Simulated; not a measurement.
# MnMoAs3: one candidate structure, part 2 of 2

Where does MnMoAs3 go from the start given, cubic perovskite type (Pm-3m, No. 221)?

DFT PBE, scalar-relativistic, plane waves, PAW.

### Step 4. Relaxing cell and atoms

File input.yaml:

```yaml
crystal:
  lattice:
    - [4.8774946192, 0.0, 0.0]
    - [0.0, 4.8774946192, 0.0]
    - [0.0, 0.0, 4.8774946192]
  atoms:
    - { symbol: Mn, position: [0.0, 0.0, 0.0], spin: 5.12 }
    - { symbol: Mo, position: [0.5, 0.5, 0.5], spin: 0.16 }
    - { symbol: As, position: [0.0, 0.5, 0.5] }
    - { symbol: As, position: [0.5, 0.0, 0.5] }
    - { symbol: As, position: [0.5, 0.5, 0.0] }
basis:
  ecutwfc: 420
kpoints:
  mp_grid: { grid: [8, 8, 8] }
hamiltonian:
  xc: pbe
scf:
  occupations: { method: gaussian, width: 0.1 }
output:
  forces: true
  stress: true
  eigenvalues: true
  populations: true
magnetization:
  spin_polarized: true
relax:
  adjacent_minimum: "off"
  f_tol: 0.01
  max_steps: 80
  cell: { stress_tol: 0.05 }
```

Started as:

```bash
dft run input.yaml --threads 1 --pin off --max-ram 2560MiB --backend cpu --events-out ev --progress --plain --runs-dir out
```

What it wrote:

```text
Warning: where an SCF of this run starts from atoms to list the orders of its open shells, Mn (site 0, from 0) starts with 5.00 μB on its 3d shell, in the place of the 5.12 μB that the deck gives it: its open shells can hold no more by Hund's first rule. To start from spheres of the given moment, type scf.initial_density.shell_occupations: []
Warning: RAYON_NUM_THREADS=1 ignored (pool sized by the plan → 1); use --threads N
Engine: dft, x86_64-unknown-linux-gnu
Pseudopotentials: kind: paw
Pseudopotential: Mn, paw, valence charge 15, recommended cutoff 420 eV (normal), Mn.paw
Pseudopotential: Mo, paw, valence charge 14, recommended cutoff 420 eV (normal), Mo.paw
Pseudopotential: As, paw, valence charge 15, recommended cutoff 420 eV (normal), As.paw
Functional definition: PBE
  parameter kappa = 0.804
  parameter beta = 0.06672455060314922
  exchange = pbe_x(kappa = kappa, mu = beta*pi^2/3)
  correlation = pbe_c(beta = beta)
Crystal: 5 atoms, lattice volume = 116.035 Å³
Basis set: ecut = 420 eV, 2301 PW (Γ), exchange–correlation on 72×72×72 points (8 copies of the dense FFT grid, shifted against one another)
Bands: 48, of which v1, the nominal top of the filled ones, is band 37 counted from 1 (36 counted from 0)
Symmetry: 48 space group operations
Space group: Pm-3m (ITA 221), of the structure as read, at distance tolerance 4.9e-5 Å
Magnetic group: BNS 221.92 (UNI 1594), of the structure as read, at distance tolerance 4.9e-5 Å
k-points: 35 of 512
Non-local potential: Mn, projectors of the file, l = 0: 3, l = 1: 2, l = 2: 3, l = 3: 1
Non-local potential: Mo, projectors of the file, l = 0: 3, l = 1: 2, l = 2: 2, l = 3: 1
Non-local potential: As, projectors of the file, l = 0: 2, l = 1: 2, l = 2: 3, l = 3: 1
PAW form: soft (Blöchl's): semilocal exchange-correlation on the pseudo side does not see the compensation charge
PAW one-centre angular grid: Mn, 590 points (default); XC on 64 Gauss nodes
PAW one-centre angular grid: Mo, 590 points (default); XC on 64 Gauss nodes
PAW one-centre angular grid: As, 590 points (default); XC on 64 Gauss nodes
Initial density: superposition of atomic densities (chi_scale 0.1, normalization cell, long waves kept (reshape's long-wave potential 0.00 eV rms))
Starting moments: Σ|m| = 5.28 μB on 2 of 5 sites
Initial wavefunctions: pseudopotential atomic-orbital guess
Functional: x = pbe(κ = 0.804, μ = 0.2195149727645171), c = pbe(β = 0.06672455060314922)
SCF iter   1: F=—  HF=-23421.291416 eV  |F-HF|=—  |Δ(HF+E_count)|=         —  Δρ=4.77e-2 (↑3.72e-2 ↓4.77e-2)  dr2=9.33e0  dr2_m=7.00e-2  M=4.516 μB ∫|m|=4.895 μB  β_m=0.30  ethr=3.10e-3  ⟨swp⟩=6.2  Hψ=11408  notcnv=0
Mixer restart at iter 1: flushing history
preconditioner: auto → Kerker (q_TF=auto, 2.531 Å⁻¹)  [metal: Δε(μ)=0.005 eV  Ē_g=7.252 eV  σ=0.100 eV  W_gap=0.03  n_scr=26 (ndim 8)  ℏωp=18.2 eV  f_vac=0.000  D(μ)=5.24/eV (n_scr^D=32)]
spin=Collinear: Kerker preconditioning applied to the charge; magnetization (m = ρ↑ − ρ↓) channel mixes plain (no charge-response kernel on spin).
SCF iter   2: F=—  HF=-23420.387438 eV  |F-HF|=—  |Δ(HF+E_count)|=   9.04e-1  Δρ=2.44e-2 (↑1.86e-2 ↓2.44e-2)  dr2=2.53e0  dr2_m=3.46e-2  M=4.620 μB ∫|m|=5.091 μB  β_m=0.43  ethr=3.10e-3  ⟨swp⟩=2.4  Hψ=7058  notcnv=0  defer=171
SCF iter   3: F=—  HF=-23419.812353 eV  |F-HF|=—  |Δ(HF+E_count)|=   5.75e-1  Δρ=8.62e-3 (↑7.66e-3 ↓8.62e-3)  dr2=2.30e-1  dr2_m=1.44e-2  M=4.617 μB ∫|m|=5.233 μB  β_m=0.54  ethr=3.10e-3  ⟨swp⟩=2.1  Hψ=5044  notcnv=0  defer=175
SCF iter   4: F=—  HF=-23419.815585 eV  |F-HF|=—  |Δ(HF+E_count)|=         —  Δρ=4.62e-3 (↑4.62e-3 ↓2.91e-3)  dr2=9.65e-2  dr2_m=2.36e-3  M=4.664 μB ∫|m|=5.410 μB  β_m=0.54  ethr=3.10e-4  ⟨swp⟩=2.0  Hψ=4824  notcnv=0  defer=182
Mixer restart at iter 4: flushing history
SCF iter   5: F=—  HF=-23419.842362 eV  |F-HF|=—  |Δ(HF+E_count)|=         —  Δρ=2.64e-3 (↑2.64e-3 ↓1.90e-3)  dr2=4.93e-2  dr2_m=1.46e-3  M=4.666 μB ∫|m|=5.486 μB  β_m=0.54  ethr=1.30e-4  ⟨swp⟩=2.0  Hψ=4524  notcnv=0  defer=179
Mixer restart at iter 5: flushing history
SCF iter   6: F=—  HF=-23419.844705 eV  |F-HF|=—  |Δ(HF+E_count)|=   2.34e-3  Δρ=1.63e-3 (↑1.63e-3 ↓1.54e-3)  dr2=2.52e-2  dr2_m=8.41e-4  M=4.684 μB ∫|m|=5.528 μB  β_m=0.75  ethr=6.66e-5  ⟨swp⟩=1.7  Hψ=3547  notcnv=0  defer=179
SCF iter   7: F=—  HF=-23419.840237 eV  |F-HF|=—  |Δ(HF+E_count)|=   4.47e-3  Δρ=8.63e-4 (↑8.31e-4 ↓8.63e-4)  dr2=3.13e-3  dr2_m=3.66e-5  M=4.715 μB ∫|m|=5.597 μB  β_m=0.87  ethr=3.41e-5  ⟨swp⟩=2.0  Hψ=4699  notcnv=0  defer=185
SCF iter   8: F=—  HF=-23419.842729 eV  |F-HF|=—  |Δ(HF+E_count)|=   2.49e-3  Δρ=7.74e-4 (↑7.74e-4 ↓4.50e-4)  dr2=1.58e-3  dr2_m=9.64e-5  M=4.716 μB ∫|m|=5.599 μB  β_m=0.76  ethr=4.23e-6  ⟨swp⟩=2.0  Hψ=6477  notcnv=0  defer=185
SCF iter   9: F=—  HF=-23419.842346 eV  |F-HF|=—  |Δ(HF+E_count)|=   3.84e-4  Δρ=2.36e-4 (↑1.56e-4 ↓2.36e-4)  dr2=1.45e-4  dr2_m=1.63e-5  M=4.714 μB ∫|m|=5.597 μB  β_m=0.88  ethr=2.13e-6  ⟨swp⟩=2.0  Hψ=6035  notcnv=0  defer=183
SCF iter  10: F=—  HF=-23419.842401 eV  |F-HF|=—  |Δ(HF+E_count)|=   5.55e-5  Δρ=8.03e-5 (↑5.87e-5 ↓8.03e-5)  dr2=1.82e-5  dr2_m=2.95e-6  M=4.717 μB ∫|m|=5.604 μB  β_m=0.94  ethr=1.96e-7  ⟨swp⟩=2.0  Hψ=4243  notcnv=0  defer=185
SCF iter  11: F=—  HF=-23419.842386 eV  |F-HF|=—  |Δ(HF+E_count)|=   1.57e-5  Δρ=5.34e-5 (↑2.14e-5 ↓5.34e-5)  dr2=7.56e-6  dr2_m=5.07e-7  M=4.717 μB ∫|m|=5.605 μB  β_m=0.93  ethr=2.46e-8  ⟨swp⟩=2.0  Hψ=5610  notcnv=0  defer=185
SCF iter  12: F=—  HF=-23419.842385 eV  |F-HF|=—  |Δ(HF+E_count)|=   1.08e-6  Δρ=1.46e-5 (↑1.39e-5 ↓1.46e-5)  dr2=1.75e-6  dr2_m=2.78e-8  M=4.717 μB ∫|m|=5.604 μB  β_m=0.92  ethr=1.02e-8  ⟨swp⟩=2.0  Hψ=5596  notcnv=0  defer=185
SCF iter  13: F=—  HF=-23419.842385 eV  |F-HF|=—  |Δ(HF+E_count)|=   6.63e-7  Δρ=1.15e-5 (↑5.22e-6 ↓1.15e-5)  dr2=2.64e-7  dr2_m=2.67e-8  M=4.717 μB ∫|m|=5.604 μB  β_m=0.96  ethr=2.36e-9  ⟨swp⟩=2.0  Hψ=5597  notcnv=0  defer=185
SCF iter  14: F=—  HF=-23419.842385 eV  |F-HF|=—  |Δ(HF+E_count)|=   1.78e-7  Δρ=3.37e-6 (↑2.39e-6 ↓3.37e-6)  dr2=4.19e-8  dr2_m=1.76e-9  M=4.718 μB ∫|m|=5.605 μB  β_m=0.98  ethr=3.56e-10  ⟨swp⟩=2.0  Hψ=4265  notcnv=0  defer=185
SCF iter  15: F=-23419.842385 eV  HF=-23419.842385 eV  |F-HF|=6.85e-9  |Δ(HF+E_count)|=   3.05e-8  Δρ=1.65e-6 (↑9.27e-7 ↓1.65e-6)  dr2=1.02e-8  dr2_m=2.42e-10  M=4.718 μB ∫|m|=5.604 μB  ethr=5.66e-11  ⟨swp⟩=8.1  Hψ=11626  notcnv=0
SCF 1 converged in 15 iterations: F = -23419.842385 eV  dr2 = 1.02e-8
relax step   1: F+E_penalty+E_count = -23419.84238539 eV  Δ(F+E_penalty+E_count) = +0.000e0 eV  max|allowed force component| = 5.475e-29 eV/Å  Δτ_max = 0.0000 Å  P = +0.413 GPa  Ω = 116.035 Å³  (15 SCF iters, dr2 threshold 1.00e-7 eV, accepted)
[... 17 lines left out ...]
relax step   2: F+E_penalty+E_count = -23419.84299082 eV  Δ(F+E_penalty+E_count) = -6.054e-4 eV  max|allowed force component| = 1.520e-29 eV/Å  Δτ_max = 0.0000 Å  P = -0.079 GPa  Ω = 116.743 Å³  energy of the carried Pulay correction = -1.279e-4 eV  (9 SCF iters, dr2 threshold 4.27e-7 eV, accepted)
[... 14 lines left out ...]
relax step   3: F+E_penalty+E_count = -23419.84303979 eV  Δ(F+E_penalty+E_count) = -4.897e-5 eV  max|allowed force component| = 2.133e-29 eV/Å  Δτ_max = 0.0000 Å  P = -0.001 GPa  Ω = 116.629 Å³  energy of the carried Pulay correction = -1.073e-4 eV  (9 SCF iters, dr2 threshold 1.56e-8 eV, accepted)
[... 14 lines left out ...]
relax step   4: F+E_penalty+E_count = -23419.84314086 eV  Δ(F+E_penalty+E_count) = -1.011e-4 eV  max|allowed force component| = 1.603e-29 eV/Å  Δτ_max = 0.0000 Å  P = -0.000 GPa  Ω = 116.629 Å³  stress off target by 3.82e-4 GPa  SCF on the basis re-selected at this cell (its energy is not comparable with the rows above)  (8 SCF iters)
basis re-selected at this cell: Δ(F+E_penalty+E_count) = -1.011e-4 eV, ΔP = +0.000 GPa vs the last step (what re-selecting the basis moved, of the pressure what is left beyond the Pulay correction that the steps carried, after the strain that the cell walked since its last selection, with what the two solves' SCF thresholds leave and, on support functions, any second-order correction that the steps lacked; it is no measure of the basis error at this ecutwfc). This SCF's stress stands 3.82e-4 GPa from its target on what of the cell is left free (relax.cell.stress_tol is 5.00e-2 GPa) and its largest allowed force component is 1.60e-29 eV/Å (relax.f_tol is 1.00e-2 eV/Å): within both
SCF converged after 8 iterations
Magnetization: 4.7236 μB (39.3618 up, 34.6382 down)
Absolute magnetization: 5.6128 μB (∫|ρ↑−ρ↓|, with the PAW one-centre terms)
Spin contamination: 0.4632 ħ² per cell (⟨S²⟩ above its minimum at these occupations)
Per-site moments (μB) at R_I (Å): [(4.746727816038229, 1.4250976201114034), (0.21281720190616588, 1.0076961910335838), (-0.07552389838127749, 1.0076961910335838), (-0.07552389838127752, 1.0076961910335838), (-0.07552389838127742, 1.0076961910335838)]
Free energy (F): -23419.843141 eV
Harris-Foulkes:  -23419.843141 eV  (|F-HF|=1.09e-11)
Internal energy: -23419.819502 eV  (E = F + TS)
E sigma→0 (E₀):  -23419.831321 eV
Entropy (-TS):   -0.023639 eV (-4.728 meV/atom)
Fermi energy:    10.024047 eV
--- Per-component energies (eV) ---
  E_band       = -1254.028590
  E_kinetic    = 1044.526518
  E_local      = -9142.359682  (includes V_loc(G=0)·N_el)
  E_nonlocal   = -1614.685176
  E_hartree    = 4409.355054
  E_xc         = -528.328441
  E_vxc        = -603.354406  (∫ρ·V_xc dr)
  E_paw        = -10013.653534  (= ΣΔE_a)
  E_vpaw       = 243.133886  (= ΣTr[D̂ρ^β])
  E_aug_tail   = 0.000061  (compensation charges beyond the density's cutoff)
  E_ewald      = -7574.674301
  E_smearing   = -0.023639  (= −TS)
  E_closure    = 0.000000  (closes the sum)
  Σ components = -23419.843141   (vs F -23419.843141, Δ=0.00e0)
--- Forces (eV/Å), atoms counted from 1 ---
  atom   1  Mn     0.00000000     0.00000000     0.00000000
  atom   2  Mo    -0.00000000     0.00000000    -0.00000000
  atom   3  As    -0.00000000     0.00000000     0.00000000
  atom   4  As     0.00000000    -0.00000000    -0.00000000
  atom   5  As     0.00000000     0.00000000    -0.00000000
  max |Σ_I F_I| component: 2.50e-29 eV/Å
--- Stress (GPa, compression-positive) ---
       -0.000382      -0.000000      -0.000000
       -0.000000      -0.000382       0.000000
       -0.000000       0.000000      -0.000382
  P = ⅓ Tr σ = -0.0004 GPa (-0.004 kbar)
--- Band table (eV; the first three rows and the last of 70) ---
  k-point 0 ↑: bands = ["-72.3801", "-51.3777", "-41.1278", "-41.1278", "-41.1278", "-25.8896", "-25.8896", "-25.8890", "-25.8890", "-25.8890", "-25.8841", "-25.8071", "-25.8071", "-25.8071", "-25.8045", "-25.8045", "-25.8019", "-25.7947", "-25.7947", "-25.7947", "-25.5634", "-25.5634", "-25.5634", "-2.4466", "-0.4082", "-0.4082", "6.3376", "6.3376", "6.3376", "6.5234", "6.5234", "6.5234", "6.5626", "6.5626", "8.4944", "8.4944", "8.4944", "8.8187", "9.8048", "9.8048", "9.8048", "10.8680", "10.8680", "10.8680", "10.9936", "10.9936", "15.4567", "15.4567"]
[... 3 lines left out ...]
--- Relaxed structure (3 steps of the walk, 3 accepted, 1 SCFs on fresh bases) ---
  F+E_penalty+E_count = -23419.84314086 eV   max|allowed force component| = 1.603e-29 eV/Å   (the final SCF, on the basis selected at the relaxed cell)
  cell:  # Å, volume = 116.6291 Å³
    - [4.885799714102224, 3.611118645726067e-35, 9.62964972193618e-35]
    - [3.611118645726067e-35, 4.885799714102224, 0.0]
    - [-3.2098832406453934e-35, 0.0, 4.885799714102224]
  atoms:
    - { symbol: Mn, position: [9.460199382350686e-37, 3.2455167717028886e-37, 2.159393337289875e-37] }
    - { symbol: Mo, position: [0.5, 0.5, 0.5] }
    - { symbol: As, position: [9.460199382361905e-37, 0.5, 0.5] }
    - { symbol: As, position: [0.5, -1.3174870064989332e-37, 0.5] }
    - { symbol: As, position: [0.5, 0.5, -9.254542874099667e-38] }
--- Löwdin populations: 5 sites ---
  site symbol       q [e]    m [muB]
     0     Mn     14.2103     4.9166
     1     Mo     13.9733     0.2939
     2     As     15.1944    -0.1691
     3     As     15.1944    -0.1691
     4     As     15.1944    -0.1691
  spilling = 0.003152 (of n_electrons = 74.000000)
```

It took 1.9 min on 1 thread of Oxide Virtual Turin-like (Zen 5), shared host; peak memory 0.67 GiB.

Step by step:

```
step  energy from step 1 (eV/cell)  largest force component (eV/Å)  pressure (GPa)  volume (Å³)
   1                        0.0000                          0.0000            0.41       116.04
   2                       -0.0006                          0.0000           -0.08       116.74
   3                       -0.0007                          0.0000            0.00       116.63
   4                       -0.0008                          0.0000            0.00       116.63
```

Step 1 is the start. Step 4 repeats the geometry before it on a plane-wave basis chosen anew for that cell, so its energy need not be comparable with the rows above.

|  | before | after | change |
| --- | --- | --- | --- |
| a (Å) | 4.877 | 4.886 | +0.2 % |
| b (Å) | 4.877 | 4.886 | +0.2 % |
| c (Å) | 4.877 | 4.886 | +0.2 % |
| volume (Å³/atom) | 23.21 | 23.33 | +0.5 % |
| shortest distance (Å) | 2.439 | 2.443 | +0.2 % |
| space group (0.01 Å) | Pm-3m | Pm-3m | same |

The run keeps the 48 symmetry operations of the start, so it could not have lowered the symmetry.

By site:

| atom | moment in the atom's sphere (μB) | Löwdin electrons |
| --- | --- | --- |
| Mn1 | 4.75 | 14.21 |
| Mo2 | 0.21 | 13.97 |
| As3 | -0.08 | 15.19 |
| As4 | -0.08 | 15.19 |
| As5 | -0.08 | 15.19 |

The Löwdin counts miss 0.23 of the 74 electrons, which the atomic orbitals do not span, so they are no charges.

### Step 5. The same system, input altered

File input.yaml:

```yaml
crystal:
  lattice:
    - [4.8857997141, 0.0, 0.0]
    - [0.0, 4.8857997141, 0.0]
    - [0.0, 0.0, 4.8857997141]
  atoms:
    - { symbol: mn, position: [0.0, 0.0, 0.0], spin: 5.12 }
    - { symbol: Mo, position: [0.5, 0.5, 0.5], spin: 0.16 }
    - { symbol: As, position: [0.0, 0.5, 0.5] }
    - { symbol: As, position: [0.5, 0.0, 0.5] }
    - { symbol: As, position: [0.5, 0.5, 0.0] }
basis:
  ecutwfc: 420
kpoints:
  mp_grid: { grid: [8, 8, 8] }
hamiltonian:
  xc: pbe
scf:
  occupations: { method: gaussian, width: 0.1 }
  max_iter: 50
output:
  forces: true
  eigenvalues: true
  stress: true
magnetization:
  spin_polarized: true
```

Started as:

```bash
dft run input.yaml --threads 1 --pin off --max-ram 2560MiB --backend cpu --events-out ev --progress --plain --runs-dir out
```

What it wrote:

```text
Error: YAML parse error: error: line 7 column 17: `mn` is not an element symbol (H … Og, case-exact)
 --> <input>:7:17
  |
5 |     - [0.0, 0.0, 4.8857997141]
6 |   atoms:
7 |     - { symbol: mn, position: [0.0, 0.0, 0.0], spin: 5.12 }
  |                 ^ `mn` is not an element symbol (H … Og, case-exact)
8 |     - { symbol: Mo, position: [0.5, 0.5, 0.5], spin: 0.16 }
9 |     - { symbol: As, position: [0.0, 0.5, 0.5] }
  |
```

It took 0.05 s on 1 thread of Oxide Virtual Turin-like (Zen 5), shared host; peak memory 0.026 GiB.

### Step 6. What went wrong

Nothing was computed: the input was turned down at the start. It says: «line 7 column 17: `mn` is not an element symbol (H … Og, case-exact)»

One of the atoms is labelled with something that isn't a chemical symbol in the accepted spelling.

Remedy: mend the symbol.

### Step 7. Results

What follows sums up all 2 parts. Changes of volume or cell count from the first structure of part 1.

Formation energies count from the elements, computed with the same settings in runs not shown here.

```
                          quantity                                                                      value
                              cell  a = 4.886 Å, b = 4.886 Å, c = 4.886 Å, α = 90.00°, β = 90.00°, γ = 90.00°
                       space group                                                            Pm-3m (No. 221)
                            volume                                                              23.33 Å³/atom
                   gap on the mesh                                                               none (metal)
formation energy from the elements                                                             +0.692 eV/atom
                    largest moment                                                                    4.75 μB
```

In words: The space group stayed Pm-3m, and from the first guess the volume went from 17.09 to 23.33 Å³/atom. The formation energy of +0.69 eV/atom is positive, so the elements lie lower than this structure; another structure of the compound can lie lower.
